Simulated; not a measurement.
**CdPdO3: vibrational, elastic and dielectric response**

Aim: for CdPdO3, compute the phonons at Γ and, if it has a gap, its response to an electric field, read the electric field gradients at the nuclei and compute the elastic constants.

Method: DFT LDA, scalar-relativistic, plane waves, PAW.

**1. The starting structure**

It takes space group Pm-3m (No. 221, cubic). The conventional cell has a = 3.853 Å, b = 3.853 Å, c = 3.853 Å, α = 90.00°, β = 90.00°, γ = 90.00°. Cd (site symmetry m-3m) is surrounded by 12 O at 2.72 Å. Pd (site symmetry m-3m) has 6 O at 1.93 Å as nearest neighbours. O (site symmetry 4/mmm) is surrounded by 2 Pd at 1.93 Å and 4 Cd at 2.72 Å.

Structure file:

```cif
data_structure
_symmetry_space_group_name_H-M 'Pm-3m'
_symmetry_Int_Tables_number 221
_cell_length_a 3.8530
_cell_length_b 3.8530
_cell_length_c 3.8530
_cell_angle_alpha 90.000
_cell_angle_beta 90.000
_cell_angle_gamma 90.000
_cell_volume 57.20
loop_
_atom_site_label
_atom_site_type_symbol
_atom_site_symmetry_multiplicity
_atom_site_Wyckoff_symbol
_atom_site_fract_x
_atom_site_fract_y
_atom_site_fract_z
_atom_site_occupancy
Cd1 Cd 1 a 0.00000 0.00000 0.00000 1
Pd1 Pd 1 b 0.50000 0.50000 0.50000 1
O1 O 3 c 0.00000 0.50000 0.50000 1
```

This is a trial structure built by rule; it need not be a known or stable form of this composition.

It is the result of an earlier relaxation at this level (volume 11.44 Å³/atom; gap on the mesh: none (metal)).

The cell was built by a swap of Ba by Cd in BaPdO3; it need not be the stable form of this composition.

**2. Linear response at Γ**

Contents of input.yaml:

```yaml
crystal:
  lattice:
    - [3.852970257, 0.0, 0.0]
    - [0.0, 3.852970257, 0.0]
    - [0.0, 0.0, 3.852970257]
  atoms:
    - { symbol: Cd, position: [0.0, 0.0, 0.0] }
    - { symbol: Pd, position: [0.5, 0.5, 0.5] }
    - { symbol: O, position: [0.0, 0.5, 0.5] }
    - { symbol: O, position: [0.5, 0.0, 0.5] }
    - { symbol: O, position: [0.5, 0.5, 0.0] }
basis:
  ecutwfc: 420
kpoints:
  mp_grid: { grid: [10, 10, 10] }
hamiltonian:
  xc: lda
scf:
  occupations: { method: fermi_dirac, width: 0.15 }
output:
  eigenvalues: true
phonons:
  method: dfpt
  eigenvectors: true
```

Standard output, cut to the lines that bear on the results:

```text
Warning: RAYON_NUM_THREADS=1 ignored (pool sized by the plan → 1); use --threads N
band count auto-derived: 35 (N_el = 56.0; filled up to band 28; 34 by the electrons, moments and atoms)
zone centre: on kpoints.mp_grid the ground state, and the responses unless they are solved on pairs of k-points, stand on 216 of the mesh's 1000 k-points, reduced under 8 symmetry operations, with k and −k counted as one. Each operation leaves every solved displacement unchanged or reverses it
[...]
Pseudopotentials: kind: paw
Pseudopotential: Cd, paw, valence charge 20, recommended cutoff 420 eV (normal), Cd.paw
Pseudopotential: Pd, paw, valence charge 18, recommended cutoff 420 eV (normal), Pd.paw
Pseudopotential: O, paw, valence charge 6, recommended cutoff 420 eV (normal), O.paw
Functional definition: SPW92
[...]
Crystal: 5 atoms, lattice volume = 57.199 Å³
Basis set: ecut = 420 eV, 1141 PW (Γ), exchange–correlation on 54×54×54 points (8 copies of the dense FFT grid, shifted against one another)
Bands: 35, of which v1, the nominal top of the filled ones, is band 28 counted from 1 (27 counted from 0)
Symmetry: 48 space group operations
k-points: 216 of 1000 (irreducible under 8 space group operations)
[...]
SCF iter   1: F=—  HF=-16622.064916 eV  |F-HF|=—  |Δ(HF+E_count)|=         —  Δρ=2.24e-2  dr2=2.69e-1  ethr=1.77e-3  ⟨swp⟩=5.4  Hψ=29155  notcnv=0  defer=3
[...]
SCF iter  10: F=-16621.986518 eV  HF=-16621.986518 eV  |F-HF|=3.64e-12  |Δ(HF+E_count)|=  1.09e-11  Δρ=4.99e-8  dr2=9.02e-13  ethr=1.00e-12  ⟨swp⟩=6.4  Hψ=28702  notcnv=0
[...]
SCF converged after 10 iterations
Free energy (F): -16621.986518 eV
[...]
E sigma→0 (E₀):  -16621.861840 eV
Entropy (-TS):   -0.249355 eV (-49.871 meV/atom)
Fermi energy:    12.294841 eV
[...]
--- Band table (eV; the first three rows and the last of 216) ---
[...]
--- Phonons (Γ-DFPT): 4 representative perturbations + reference, on 216 of 1000 k-points (Σ response iterations 13) ---
  k mesh reduced under 8 symmetry operations, with k and −k counted as one. Each operation leaves every solved displacement unchanged or reverses it
  ASR residual: 9.158e-4 → 0.000e0 eV/Å²; symmetrization residual: 1.039e-5 eV/Å²
  ASR residual per site (eV/Å²): 1.05e-4 9.16e-4 1.97e-4 1.97e-4 1.97e-4
  Γ frequencies (cm⁻¹): -301.36 -301.36 -301.36 -279.22 -279.22 -279.22 0.00 0.00 0.00 74.57 74.57 74.57 690.55 690.55 690.55
  non-analytic LO–TO correction: not included (Born effective charges unavailable; polar crystals: no LO–TO splitting at Γ)
```

It took 2.8 min on 1 thread of an Arm CPU, shared host; peak memory 1.3 GiB.

Optical levels at the zone centre, without the three acoustic modes (i: imaginary):

```
cm⁻¹    meV  modes
301i  37.4i      3
279i  34.6i      3
  75    9.2      3
 691   85.6      3
```

Displacements in the most unstable mode (301i cm⁻¹), eigenvector over the root of the mass, scaled so that the longest move is 1. It is one member of a degenerate level, so its direction within the level is arbitrary.

```
atom      x      y      z
 Cd1   0.00   0.00   0.00
 Pd2   0.00   0.00   0.00
  O3   0.00   0.04   0.99
  O4   0.17   0.00  -0.99
  O5  -0.17  -0.04   0.00
```

Displacements in the highest mode (691 cm⁻¹), eigenvector over the root of the mass, scaled so that the longest move is 1. It is one member of a degenerate level, so its direction within the level is arbitrary.

```
atom     x      y      z
 Cd1  0.00   0.00   0.00
 Pd2  0.00   0.05   0.13
  O3  0.00   0.03   0.08
  O4  0.00  -0.39   0.08
  O5  0.00   0.03  -1.00
```

**3. Field gradients**

Edit input.yaml of step 2 so:

```diff
@@ -20,5 +20,11 @@
 output:
+  forces: true
+  stress: true
   eigenvalues: true
-phonons:
-  method: dfpt
-  eigenvectors: true
+  efg: {}
+checkpoint:
+  read: start.run
+  write: ck
+  compress: false
+  write_wavefunctions: false
+  write_every: 100000
```

Standard output, cut to the lines that bear on the results:

```text
Warning: RAYON_NUM_THREADS=1 ignored (pool sized by the plan → 1); use --threads N
band count auto-derived: 35 (N_el = 56.0; filled up to band 28; 34 by the electrons, moments and atoms)
Pd, Cd: output.efg is read without spin–orbit coupling, which moves field gradients at and beside such atoms by some per cent and up to a factor of two; PAW files take it under magnetization.noncollinear and magnetization.spin_orbit
[...]
[... 5 set-up lines as earlier in the session ...]
[...]
Crystal: 5 atoms, lattice volume = 57.199 Å³
Basis set: ecut = 420 eV, 1141 PW (Γ)
[...]
  atom   4  O      0.00000000     0.00000000    -0.00000000
  atom   5  O      0.00000000     0.00000000     0.00000000
[...]
--- Stress (GPa, compression-positive) ---
        0.001820      -0.000000       0.000000
       -0.000000       0.001820       0.000000
        0.000000       0.000000       0.001820
  P = ⅓ Tr σ = 0.0018 GPa (0.018 kbar)
--- PAW observables at the nuclei: V_zz in 10²¹ V/m², potentials from the cell's mean, atoms counted from 1 ---
  atom   1  Cd V_zz =    -0.000000   η = 0.0000   by run symmetry: forbidden
            electrostatic potential = -7709.459819 V   contact ρ = none
  atom   2  Pd V_zz =    +0.000000   η = 0.0000   by run symmetry: forbidden
            electrostatic potential = -7245.878498 V   contact ρ = none
  atom   3  O  V_zz =   +14.922447   η = 0.0000   by run symmetry: allowed
            electrostatic potential = -627.416252 V   contact ρ = none
[...]
            electrostatic potential = -627.416252 V   contact ρ = none
[...]
            electrostatic potential = -627.416252 V   contact ρ = none
--- Band table (eV; the first three rows and the last of 56) ---
[...]
```

It took 4.9 s on 1 thread of an Arm CPU, shared host; peak memory 0.41 GiB.

One row a distinct site:

```
atom  V_zz (10²¹ V/m²)                 η
 Cd1             0.000  zero by symmetry
 Pd2             0.000  zero by symmetry
  O3             14.92              0.00
```

**4. Elastic constants, atoms relaxed**

Edit input.yaml of step 3 so:

```diff
@@ -23,8 +23,5 @@
   eigenvalues: true
-  efg: {}
-checkpoint:
-  read: start.run
-  write: ck
-  compress: false
-  write_wavefunctions: false
-  write_every: 100000
+elastic:
+  mode: relaxed_ion
+  amplitude: 0.005
+  stencil: two_point
```

Standard output, cut to the lines that bear on the results:

```text
Warning: RAYON_NUM_THREADS=1 ignored (pool sized by the plan → 1); use --threads N
band count auto-derived: 36 (N_el = 56.0; filled up to band 28; 34 by the electrons, moments and atoms)
[...]
[... 5 set-up lines as earlier in the session ...]
[...]
Crystal: 5 atoms, lattice volume = 57.199 Å³
Basis set: ecut = 420 eV, 1141 PW (Γ)
Bands: 36, of which v1, the nominal top of the filled ones, is band 28 counted from 1 (27 counted from 0)
[... 1 set-up line as earlier in the session ...]
Space group: Pm-3m (ITA 221), of the structure as read, at distance tolerance 3.9e-5 Å
k-points: 56 of 1000
[...]
  moduli (Voigt/Reuss/Hill, GPa): K = 181.08/181.08/181.08   G = 44.21/42.79/43.50   E = 120.83   ν = 0.389
  mechanically stable: yes (min eigenvalue of sym C = 37.50 GPa)
  strain η (Voigt 11):  stress-route row diagonal C_11 = 253.45 GPa, energy-path curvature d²(F+E_count+ΔE)/dδ²/Ω₀ = 253.65 GPa
         δ    σ_11 (GPa)             F (eV)   n_scf  n_hpsi   n_pw
    -5.000e-3      -1.3104      -16621.9854567      12   97349   1141   relax 0 steps, max|allowed force component| 8.52e-29 eV/Å
     5.000e-3       1.2241      -16621.9855598       9   81753   1141   relax 0 steps, max|allowed force component| 5.46e-29 eV/Å
  strain η (Voigt 23):  stress-route row diagonal C_44 = 37.50 GPa, energy-path curvature d²(F+E_count+ΔE)/dδ²/Ω₀ = 37.83 GPa
         δ    σ_23 (GPa)             F (eV)   n_scf  n_hpsi   n_pw
    -5.000e-3      -0.1875      -16621.9864173       9  116863   1141   relax 0 steps, max|allowed force component| 5.75e-29 eV/Å
     5.000e-3       0.1875      -16621.9864173       7   94133   1141   relax 0 steps, max|allowed force component| 6.97e-28 eV/Å
```

Run time: 60 s. Hardware: 1 thread of an Arm CPU, shared host; peak memory 0.57 GiB.

Derived from the tensor and the density, 7.746 g/cm³, with v_l = √((B+4G/3)/ρ), v_t = √(G/ρ), v_m = [(2/v_t³+1/v_l³)/3]^(−1/3) and Θ = (ħ/k_B)·v_m·(6π²n/V)^(1/3):

| quantity | value |
| --- | --- |
| bulk modulus B | 181.1 GPa |
| shear modulus G | 43.5 GPa |
| B/G | 4.16 |
| universal anisotropy index | 0.17 |
| sound speeds v_l, v_t | 5556, 2370 m/s |
| Debye temperature Θ | 354 K |

Young's modulus by Cartesian direction:

```
direction  E (GPa)
(1, 0, 0)      148
(0, 1, 0)      148
(0, 0, 1)      148
(1, 1, 0)      113
(1, 0, 1)      113
(0, 1, 1)      113
(1, 1, 1)      105
```

**5. Summary of results**

| quantity | value |
| --- | --- |
| optical modes at Γ | 301i to 691 cm⁻¹ |
| largest V_zz, in size | 14.92 ×10²¹ V/m² at O |
| C11, C12, C44 (relaxed-ion) | 253, 145, 38 GPa |
| B, G, E (Hill) (relaxed-ion) | 181, 44, 121 GPa |
| Poisson ratio (relaxed-ion) | 0.39 |
| Debye temperature | 354 K |

In words: The structure is unstable at the zone centre: 6 of 12 optical modes are imaginary (lowest 301i cm⁻¹). The largest field gradient is at O3 (14.92 ×10²¹ V/m²); where the nucleus has a quadrupole moment, the product sets the coupling seen in NMR or NQR. η is zero at all sites: each lies on an axis of threefold or higher symmetry, or has no gradient. Spin-orbit coupling is left out, which matters for gradients at heavy nuclei. The tensor is positive definite (least eigenvalue 38 GPa), so the crystal resists every homogeneous strain. B/G = 4.16 lies over 1.75, which by Pugh's rule of thumb suggests ductile behaviour; Young's modulus ranges from about 105 to 148 GPa with direction. As the same cell has imaginary modes at Γ, these constants belong to a saddle point held by symmetry, not to a minimum. A semilocal functional can close a small gap, so the metal found here is not certain. For a metal these values are sensitive to the k mesh.
